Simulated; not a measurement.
# B3F: one candidate structure, part 3 of 3

Aim: relax B3F from this start, Cu3Au (L1_2) type (Pm-3m, No. 221), and see where it ends.

DFT PBE, scalar-relativistic, plane waves, PAW.

### 4 Full relaxation (candidate A)

Contents of input.yaml:

```yaml
crystal:
  lattice:
    - [3.1894028104, 0.0, 0.0]
    - [0.0, 3.1894028104, 0.0]
    - [0.0, 0.0, 3.1894028104]
  atoms:
    - { symbol: B, position: [0.0, 0.5, 0.5] }
    - { symbol: B, position: [0.5, 0.0, 0.5] }
    - { symbol: B, position: [0.5, 0.5, 0.0] }
    - { symbol: F, position: [0.0, 0.0, 0.0] }
basis:
  ecutwfc: 420
kpoints:
  mp_grid: { grid: [14, 14, 14] }
hamiltonian:
  xc: pbe
scf:
  occupations: { method: gaussian, width: 0.1 }
output:
  forces: true
  stress: true
  eigenvalues: true
relax:
  adjacent_minimum: "off"
  f_tol: 0.01
  max_steps: 80
  cell: { stress_tol: 0.05 }
```

On the command line:

```bash
> dft run input.yaml --threads 1 --pin off --max-ram 2560MiB --backend cpu --events-out ev --progress --plain --runs-dir out
```

The log of the run:

```text
Warning: RAYON_NUM_THREADS=1 ignored (pool sized by the plan → 1); use --threads N
Engine: dft, aarch64-unknown-linux-gnu
Pseudopotentials: kind: paw
Pseudopotential: B, paw, valence charge 3, recommended cutoff 420 eV (normal), B.paw
Pseudopotential: F, paw, valence charge 7, recommended cutoff 420 eV (normal), F.paw
Functional definition: PBE
  parameter kappa = 0.804
  parameter beta = 0.06672455060314922
  exchange = pbe_x(kappa = kappa, mu = beta*pi^2/3)
  correlation = pbe_c(beta = beta)
Crystal: 4 atoms, lattice volume = 32.444 Å³
Basis set: ecut = 420 eV, 619 PW (Γ), exchange–correlation on 48×48×48 points (8 copies of the dense FFT grid, shifted against one another)
Bands: 12, of which v1, the nominal top of the filled ones, is band 8 counted from 1 (7 counted from 0)
Symmetry: 48 space group operations
Space group: Pm-3m (ITA 221), of the structure as read, at distance tolerance 3.2e-5 Å
k-points: 120 of 2744
Non-local potential: B, projectors of the file, l = 0: 2, l = 1: 2, l = 2: 1
Non-local potential: F, projectors of the file, l = 0: 2, l = 1: 2, l = 2: 1
PAW form: soft (Blöchl's): semilocal exchange-correlation on the pseudo side does not see the compensation charge
PAW one-centre angular grid: B, 110 points (default); XC on 64 Gauss nodes
PAW one-centre angular grid: F, 110 points (default); XC on 64 Gauss nodes
Initial density: superposition of atomic densities (neutral atoms: chi_scale 0, normalization atom), corrected by the library's trained network
Initial wavefunctions: pseudopotential atomic-orbital guess
Functional: x = pbe(κ = 0.804, μ = 0.2195149727645171), c = pbe(β = 0.06672455060314922)
SCF iter   1: F=—  HF=-1266.393749 eV  |F-HF|=—  |Δ(HF+E_count)|=         —  Δρ=1.11e-2  dr2=5.01e-2  ethr=1.77e-3  ⟨swp⟩=5.0  Hψ=7681  notcnv=0
preconditioner: auto → none  [metal: Δε(μ)=0.039 eV  Ē_g=10.910 eV  σ=0.100 eV  W_gap=0.22  n_scr=6 (ndim 8)  ℏωp=26.1 eV  f_vac=0.000  D(μ)=0.66/eV (n_scr^D=0)  sad-step TF]
SCF iter   2: F=—  HF=-1266.385523 eV  |F-HF|=—  |Δ(HF+E_count)|=   8.23e-3  Δρ=7.39e-3  dr2=2.60e-2  ethr=3.13e-4  ⟨swp⟩=1.0  Hψ=2400  notcnv=0
SCF iter   3: F=—  HF=-1266.378203 eV  |F-HF|=—  |Δ(HF+E_count)|=   7.32e-3  Δρ=1.14e-3  dr2=2.09e-4  ethr=1.62e-4  ⟨swp⟩=2.1  Hψ=2119  notcnv=0
SCF iter   4: F=—  HF=-1266.378179 eV  |F-HF|=—  |Δ(HF+E_count)|=   2.38e-5  Δρ=2.87e-4  dr2=2.03e-5  ethr=1.31e-6  ⟨swp⟩=2.6  Hψ=2490  notcnv=0
SCF iter   5: F=—  HF=-1266.378170 eV  |F-HF|=—  |Δ(HF+E_count)|=   8.74e-6  Δρ=8.10e-5  dr2=1.94e-6  ethr=1.27e-7  ⟨swp⟩=1.5  Hψ=1738  notcnv=0
SCF iter   6: F=-1266.378170 eV  HF=-1266.378170 eV  |F-HF|=3.59e-8  |Δ(HF+E_count)|=   5.84e-8  Δρ=1.47e-5  dr2=6.82e-8  ethr=6.25e-10  ⟨swp⟩=3.0  Hψ=5173  notcnv=0
the search or the solves at the SCF's close seem to have found levels that the self-consistency loop had missed (the run counts 2). By its estimate they hold under 1e-12 electrons; where the run keeps them, the occupations were computed again with them
SCF 1 converged in 6 iterations: F = -1266.378170 eV  dr2 = 6.82e-8
relax step   1: F+E_penalty+E_count = -1266.37817017 eV  Δ(F+E_penalty+E_count) = +0.000e0 eV  max|allowed force component| = 6.015e-30 eV/Å  Δτ_max = 0.0000 Å  P = +0.237 GPa  Ω = 32.444 Å³  (6 SCF iters, dr2 threshold 1.00e-7 eV, accepted)
Crystal: 4 atoms, lattice volume = 32.482 Å³
Initial density: handed on by an earlier stage of this run
Initial wavefunctions: those handed on with the density
iter 1 solved again at ethr=1.97e-7 eV; its pass at ethr=3.10e-3 eV (dr2=3.15e-5 eV) is discarded
SCF iter   1: F=—  HF=-1266.378096 eV  |F-HF|=—  |Δ(HF+E_count)|=         —  Δρ=2.51e-4  dr2=3.35e-5  ethr=1.97e-7  ⟨swp⟩=1.0  Hψ=8564  notcnv=0
preconditioner: auto → none  [metal: Δε(μ)=0.033 eV  Ē_g=10.925 eV  σ=0.100 eV  W_gap=0.18  n_scr=6 (ndim 8)  ℏωp=26.1 eV  f_vac=0.000  D(μ)=0.70/eV (n_scr^D=6)]
SCF iter   2: F=—  HF=-1266.378078 eV  |F-HF|=—  |Δ(HF+E_count)|=   1.76e-5  Δρ=8.67e-5  dr2=4.52e-6  ethr=1.97e-7  ⟨swp⟩=1.4  Hψ=1649  notcnv=0
iter 3 did not close the SCF: its close was put off for the readings that it lacked (scf_convergence_deferred on its scf_iter line)
SCF iter   3: F=-1266.378077 eV  HF=-1266.378077 eV  |F-HF|=4.51e-8  |Δ(HF+E_count)|=   1.40e-6  Δρ=1.26e-5  dr2=6.51e-8  ethr=2.83e-8  ⟨swp⟩=2.0  Hψ=1846  notcnv=0
iter 4 did not close the SCF: its close was put off for the readings that it lacked (scf_convergence_deferred on its scf_iter line)
SCF iter   4: F=-1266.378077 eV  HF=-1266.378077 eV  |F-HF|=3.17e-10  |Δ(HF+E_count)|=   1.79e-8  Δρ=2.05e-6  dr2=6.15e-10  ethr=4.07e-10  ⟨swp⟩=2.1  Hψ=2138  notcnv=0
iter 5 did not close the SCF: its close was put off for the readings that it lacked (scf_convergence_deferred on its scf_iter line)
SCF iter   5: F=-1266.378077 eV  HF=-1266.378077 eV  |F-HF|=5.00e-12  |Δ(HF+E_count)|=  2.05e-11  Δρ=4.03e-7  dr2=1.90e-11  ethr=3.84e-12  ⟨swp⟩=2.4  Hψ=2280  notcnv=0
SCF iter   6: F=-1266.378077 eV  HF=-1266.378077 eV  |F-HF|=0.00e0  |Δ(HF+E_count)|=  1.00e-11  Δρ=2.45e-8  dr2=3.26e-13  ethr=1.00e-12  ⟨swp⟩=1.0  Hψ=3360  notcnv=0
SCF 2 converged in 6 iterations: F = -1266.378077 eV  dr2 = 3.26e-13
relax step   2: F+E_penalty+E_count = -1266.37807654 eV  Δ(F+E_penalty+E_count) = +9.363e-5 eV  max|allowed force component| = 3.320e-30 eV/Å  Δτ_max = 0.0000 Å  P = +0.057 GPa  Ω = 32.482 Å³  energy of the carried Pulay correction = -1.294e-4 eV  (6 SCF iters, dr2 threshold 1.41e-7 eV, accepted)
Crystal: 4 atoms, lattice volume = 32.495 Å³
iter 1 solved again at ethr=2.13e-8 eV; its pass at ethr=3.10e-3 eV (dr2=3.40e-6 eV) is discarded
SCF iter   1: F=—  HF=-1266.378049 eV  |F-HF|=—  |Δ(HF+E_count)|=         —  Δρ=8.18e-5  dr2=3.61e-6  ethr=2.13e-8  ⟨swp⟩=1.0  Hψ=8564  notcnv=0
preconditioner: auto → none  [metal: Δε(μ)=0.032 eV  Ē_g=10.921 eV  σ=0.100 eV  W_gap=0.18  n_scr=6 (ndim 8)  ℏωp=26.1 eV  f_vac=0.000  D(μ)=0.70/eV (n_scr^D=6)]
SCF iter   2: F=—  HF=-1266.378038 eV  |F-HF|=—  |Δ(HF+E_count)|=   1.07e-5  Δρ=2.87e-5  dr2=4.97e-7  ethr=2.13e-8  ⟨swp⟩=1.4  Hψ=1638  notcnv=0
iter 3 did not close the SCF: its close was put off for the readings that it lacked (scf_convergence_deferred on its scf_iter line)
SCF iter   3: F=-1266.378038 eV  HF=-1266.378038 eV  |F-HF|=4.91e-9  |Δ(HF+E_count)|=   1.53e-7  Δρ=4.25e-6  dr2=7.21e-9  ethr=3.11e-9  ⟨swp⟩=2.0  Hψ=1840  notcnv=0
iter 4 did not close the SCF: its close was put off for the readings that it lacked (scf_convergence_deferred on its scf_iter line)
SCF iter   4: F=-1266.378038 eV  HF=-1266.378038 eV  |F-HF|=3.12e-11  |Δ(HF+E_count)|=   1.84e-9  Δρ=6.87e-7  dr2=6.80e-11  ethr=4.50e-11  ⟨swp⟩=2.2  Hψ=2189  notcnv=0
iter 5 did not close the SCF: its close was put off for the readings that it lacked (scf_convergence_deferred on its scf_iter line)
SCF iter   5: F=-1266.378038 eV  HF=-1266.378038 eV  |F-HF|=4.55e-13  |Δ(HF+E_count)|=  1.59e-12  Δρ=1.37e-7  dr2=2.18e-12  ethr=1.00e-12  ⟨swp⟩=1.9  Hψ=2065  notcnv=0
SCF iter   6: F=-1266.378038 eV  HF=-1266.378038 eV  |F-HF|=4.55e-13  |Δ(HF+E_count)|=  1.14e-12  Δρ=7.80e-9  dr2=2.87e-14  ethr=1.00e-12  ⟨swp⟩=1.0  Hψ=3360  notcnv=0
SCF 3 converged in 6 iterations: F = -1266.378038 eV  dr2 = 2.87e-14
relax step   3: F+E_penalty+E_count = -1266.37803774 eV  Δ(F+E_penalty+E_count) = +3.881e-5 eV  max|allowed force component| = 1.775e-30 eV/Å  Δτ_max = 0.0000 Å  P = -0.000 GPa  Ω = 32.495 Å³  energy of the carried Pulay correction = -1.704e-4 eV  (6 SCF iters, dr2 threshold 8.15e-9 eV, accepted)
Initial wavefunctions: pseudopotential atomic-orbital guess (no wavefunctions were taken with the density)
iter 1 solved again at ethr=1.83e-8 eV; its pass at ethr=3.10e-3 eV (dr2=2.93e-6 eV) is discarded
SCF iter   1: F=—  HF=-1266.378212 eV  |F-HF|=—  |Δ(HF+E_count)|=         —  Δρ=1.30e-5  dr2=8.08e-9  ethr=1.83e-8  ⟨swp⟩=3.0  Hψ=11876  notcnv=0
preconditioner: auto → none  [metal: Δε(μ)=0.031 eV  Ē_g=10.920 eV  σ=0.100 eV  W_gap=0.17  n_scr=6 (ndim 8)  ℏωp=26.1 eV  f_vac=0.000  D(μ)=0.70/eV (n_scr^D=6)]
SCF iter   2: F=—  HF=-1266.378203 eV  |F-HF|=—  |Δ(HF+E_count)|=   9.40e-6  Δρ=5.40e-6  dr2=1.13e-9  ethr=5.05e-11  ⟨swp⟩=2.0  Hψ=2392  notcnv=0
SCF iter   3: F=—  HF=-1266.378203 eV  |F-HF|=—  |Δ(HF+E_count)|=   2.09e-9  Δρ=1.07e-6  dr2=4.27e-11  ethr=7.05e-12  ⟨swp⟩=2.3  Hψ=2154  notcnv=0
iter 4 did not close the SCF: its close was put off for the readings that it lacked (scf_convergence_deferred on its scf_iter line)
SCF iter   4: F=-1266.378203 eV  HF=-1266.378203 eV  |F-HF|=2.27e-13  |Δ(HF+E_count)|=  1.18e-10  Δρ=7.30e-8  dr2=1.06e-12  ethr=1.00e-12  ⟨swp⟩=2.0  Hψ=2242  notcnv=0
iter 5 did not close the SCF: its close was put off for the readings that it lacked (scf_convergence_deferred on its scf_iter line)
SCF iter   5: F=-1266.378203 eV  HF=-1266.378203 eV  |F-HF|=0.00e0  |Δ(HF+E_count)|=  6.82e-13  Δρ=9.72e-9  dr2=2.23e-14  ethr=1.00e-12  ⟨swp⟩=1.0  Hψ=1440  notcnv=0
iter 6 did not close the SCF: its close was put off for the readings that it lacked (scf_convergence_deferred on its scf_iter line)
SCF iter   6: F=-1266.378203 eV  HF=-1266.378203 eV  |F-HF|=4.55e-13  |Δ(HF+E_count)|=  4.55e-13  Δρ=8.97e-10  dr2=1.51e-16  ethr=1.00e-12  ⟨swp⟩=1.0  Hψ=1440  notcnv=0
iter 7 did not close the SCF: its close was put off for the readings that it lacked (scf_convergence_deferred on its scf_iter line)
SCF iter   7: F=-1266.378203 eV  HF=-1266.378203 eV  |F-HF|=2.27e-13  |Δ(HF+E_count)|=  4.55e-13  Δρ=1.49e-10  dr2=5.56e-18  ethr=1.00e-12  ⟨swp⟩=1.0  Hψ=1440  notcnv=0
SCF iter   8: F=-1266.378203 eV  HF=-1266.378203 eV  |F-HF|=0.00e0  |Δ(HF+E_count)|=    0.00e0  Δρ=1.90e-11  dr2=1.51e-19  ethr=1.00e-12  ⟨swp⟩=1.0  Hψ=3360  notcnv=0
SCF 4 converged in 8 iterations: F = -1266.378203 eV  dr2 = 1.51e-19
relax step   4: F+E_penalty+E_count = -1266.37820283 eV  Δ(F+E_penalty+E_count) = -1.651e-4 eV  max|allowed force component| = 3.517e-30 eV/Å  Δτ_max = 0.0000 Å  P = +0.010 GPa  Ω = 32.495 Å³  stress off target by 1.00e-2 GPa  SCF on the basis re-selected at this cell (its energy is not comparable with the rows above)  (8 SCF iters)
basis re-selected at this cell: Δ(F+E_penalty+E_count) = -1.651e-4 eV, ΔP = +0.010 GPa vs the last step (what re-selecting the basis moved, of the pressure what is left beyond the Pulay correction that the steps carried, after the strain that the cell walked since its last selection, with what the two solves' SCF thresholds leave and, on support functions, any second-order correction that the steps lacked; it is no measure of the basis error at this ecutwfc). This SCF's stress stands 1.00e-2 GPa from its target on what of the cell is left free (relax.cell.stress_tol is 5.00e-2 GPa) and its largest allowed force component is 3.52e-30 eV/Å (relax.f_tol is 1.00e-2 eV/Å): within both
SCF converged after 8 iterations
Free energy (F): -1266.378203 eV
Harris-Foulkes:  -1266.378203 eV  (|F-HF|=0.00e0)
Internal energy: -1266.374687 eV  (E = F + TS)
E sigma→0 (E₀):  -1266.376445 eV
Entropy (-TS):   -0.003516 eV (-0.879 meV/atom)
Fermi energy:    8.348114 eV
--- Per-component energies (eV) ---
  E_band       = 10.382199
  E_kinetic    = 326.432524
  E_local      = -610.318302  (includes V_loc(G=0)·N_el)
  E_nonlocal   = 114.325408
  E_hartree    = 229.975993
  E_xc         = -168.825759
  E_vxc        = -207.334402  (∫ρ·V_xc dr)
  E_paw        = -434.868923  (= ΣΔE_a)
  E_vpaw       = -72.677040  (= ΣTr[D̂ρ^β])
  E_aug_tail   = 0.002026  (compensation charges beyond the density's cutoff)
  E_ewald      = -723.097653
  E_smearing   = -0.003516  (= −TS)
  E_closure    = -0.000000  (closes the sum)
  Σ components = -1266.378203   (vs F -1266.378203, Δ=0.00e0)
--- Forces (eV/Å), atoms counted from 1 ---
  atom   1  B     -0.00000000    -0.00000000    -0.00000000
  atom   2  B      0.00000000    -0.00000000     0.00000000
  atom   3  B      0.00000000     0.00000000    -0.00000000
  atom   4  F     -0.00000000    -0.00000000    -0.00000000
  max |Σ_I F_I| component: 7.23e-31 eV/Å
--- Stress (GPa, compression-positive) ---
        0.010027       0.000000      -0.000000
        0.000000       0.010027       0.000000
       -0.000000       0.000000       0.010027
  P = ⅓ Tr σ = 0.0100 GPa (0.100 kbar)
--- Band table (eV; the first three rows and the last of 120) ---
  k-point 0: bands = ["-16.2605", "-2.7866", "1.5435", "1.5435", "1.5435", "8.1461", "8.1461", "8.1461", "8.7612", "8.7612", "14.2105", "14.2105"]
  k-point 1: bands = ["-16.2507", "-2.8084", "1.4986", "1.5786", "1.5786", "7.6217", "8.1353", "8.1353", "8.8035", "9.3539", "14.0807", "14.0830"]
  k-point 2: bands = ["-16.2229", "-2.8745", "1.3944", "1.6801", "1.6801", "6.9222", "8.0985", "8.0985", "8.9301", "10.2483", "13.7222", "13.7454"]
  k-point 119: bands = ["-15.7236", "0.1269", "0.1269", "0.1269", "2.0614", "4.2796", "4.2796", "4.2796", "9.5515", "9.5515", "9.5515", "18.9763"]
--- Relaxed structure (3 steps of the walk, 3 accepted, 1 SCFs on fresh bases) ---
  F+E_penalty+E_count = -1266.37820283 eV   max|allowed force component| = 3.517e-30 eV/Å   (the final SCF, on the basis selected at the relaxed cell)
  cell:  # Å, volume = 32.4946 Å³
    - [3.1910769794111595, 4.016272365309482e-36, 2.0061770254033705e-35]
    - [4.016272365309482e-36, 3.1910769794111595, 2.0061770254033706e-36]
    - [4.012354050806741e-36, 2.0061770254033706e-36, 3.1910769794111595]
  atoms:
    - { symbol: B, position: [-9.435200622129433e-37, 0.49999999999999994, 0.49999999999999994] }
    - { symbol: B, position: [0.49999999999999994, -1.5725334369684437e-37, 0.49999999999999994] }
    - { symbol: B, position: [0.49999999999999994, 0.49999999999999994, 7.862667185066664e-38] }
    - { symbol: F, position: [1.5725334370306062e-36, -4.717600311068739e-37, -5.503867029600962e-37] }
```

It took 20 s on 1 thread of Arm Neoverse N1, shared host; peak memory 0.33 GiB.

Step by step:

| step | E - E(step 1) (eV/cell) | largest force component (eV/Å) | pressure (GPa) | volume (Å³) |
| --- | --- | --- | --- | --- |
| 1 | 0.0000 | 0.0000 | 0.24 | 32.44 |
| 2 | 0.0001 | 0.0000 | 0.06 | 32.48 |
| 3 | 0.0001 | 0.0000 | 0.00 | 32.49 |
| 4 | 0.0000 | 0.0000 | 0.01 | 32.49 |

Step 1 is the start. Step 4 repeats the geometry before it on a plane-wave basis chosen anew for that cell, so its energy need not be comparable with the rows above.

|  | before | after | change |
| --- | --- | --- | --- |
| a (Å) | 3.189 | 3.191 | +0.1 % |
| b (Å) | 3.189 | 3.191 | +0.1 % |
| c (Å) | 3.189 | 3.191 | +0.1 % |
| volume (Å³/atom) | 8.11 | 8.12 | +0.2 % |
| shortest distance (Å) | 2.255 | 2.256 | +0.1 % |
| space group (0.01 Å) | Pm-3m | Pm-3m | same |

The run keeps the 48 symmetry operations of the start, so it could not have lowered the symmetry.

### 5 Variant: mp_grid.grid [7, 7, 7], occupations.method methfessel_paxton, occupations.width 0.005, lower_state_search standard

Edit input.yaml of step 4 so:

```diff
@@ -13,3 +13,3 @@
 kpoints:
-  mp_grid: { grid: [14, 14, 14] }
+  mp_grid: { grid: [7, 7, 7] }
 hamiltonian:
@@ -17,7 +17,8 @@
 scf:
-  occupations: { method: gaussian, width: 0.1 }
+  occupations: { method: methfessel_paxton, width: 0.005 }
+  lower_state_search: standard
 output:
   forces: true
+  eigenvalues: true
   stress: true
-  eigenvalues: true
 relax:
```

On the command line:

```bash
> dft run input.yaml --threads 1 --pin off --max-ram 2560MiB --backend cpu --events-out ev --progress --plain --runs-dir out
```

The log of the run (excerpt; [...] marks lines left out):

```text
Warning: RAYON_NUM_THREADS=1 ignored (pool sized by the plan → 1); use --threads N
[...]
Pseudopotentials: kind: paw
Pseudopotential: B, paw, valence charge 3, recommended cutoff 420 eV (normal), B.paw
Pseudopotential: F, paw, valence charge 7, recommended cutoff 420 eV (normal), F.paw
Functional definition: PBE
[...]
Crystal: 4 atoms, lattice volume = 32.444 Å³
[...]
  F+E_penalty+E_count = -1266.36024585 eV   max|allowed force component| = 1.219e-29 eV/Å   (the final SCF, on the basis selected at the relaxed cell)
  cell:  # Å, volume = 32.4435 Å³
    - [3.1894028104, 0.0, 0.0]
    - [0.0, 3.1894028104, 0.0]
    - [0.0, 0.0, 3.1894028104]
  atoms:
    - { symbol: B, position: [0.0, 0.49999999999999994, 0.49999999999999994] }
    - { symbol: B, position: [0.49999999999999994, 0.0, 0.49999999999999994] }
    - { symbol: B, position: [0.49999999999999994, 0.49999999999999994, 0.0] }
    - { symbol: F, position: [0.0, 0.0, 0.0] }
```

Wall time 2.4 s (1 thread of Arm Neoverse N1, shared host); peak memory 0.26 GiB.

| run | ending | energy change | pressure (GPa) | gap (eV) | force (eV/Å) | cycles | time |
| --- | --- | --- | --- | --- | --- | --- | --- |
| step 4 | converged | 0 | 0.0 | 0.00 | 0.00 | - | 20 s |
| variant | converged | +4.0 meV/atom (σ→0) | 0.0 | 0.00 | 0.00 | 9 | 2.4 s |

Changing the k-point mesh, smearing and search for lower states moves the energy by +4.0 meV/atom (σ→0 values), and the final volume goes from 32.49 to 32.44 Å³. Cost: 2.4 s against 20 s.

### 6 Results

This closing draws on all 3 parts.

Formation energies count from the elements, computed with the same settings in runs not shown here.

Rows marked E are candidates relaxed earlier by the same steps.

```
candidate                                   start  space group at the end  atoms  volume (Å³/atom)  energy above the lowest (meV/atom)  gap on the mesh (eV)  formation energy (eV/atom)
       E1  anti-BiF3 (D0_3) type (Fm-3m, No. 225)                   Fm-3m      4              7.51                                 0.0                  0.00                      +1.498
        A      Cu3Au (L1_2) type (Pm-3m, No. 221)                   Pm-3m      4              8.12                               242.0                  0.00                      +1.740
```

**Reading.** The lowest is E1, in Fm-3m; A follows 242 meV/atom higher. Other structures, not tried here, may lie lower. The lowest formation energy here, +1.50 eV/atom, is positive, so the elements lie lower than the structures tried; another structure of the compound can lie lower. The final runs have no spin polarisation, so no magnetic state was tried and one may lie lower.
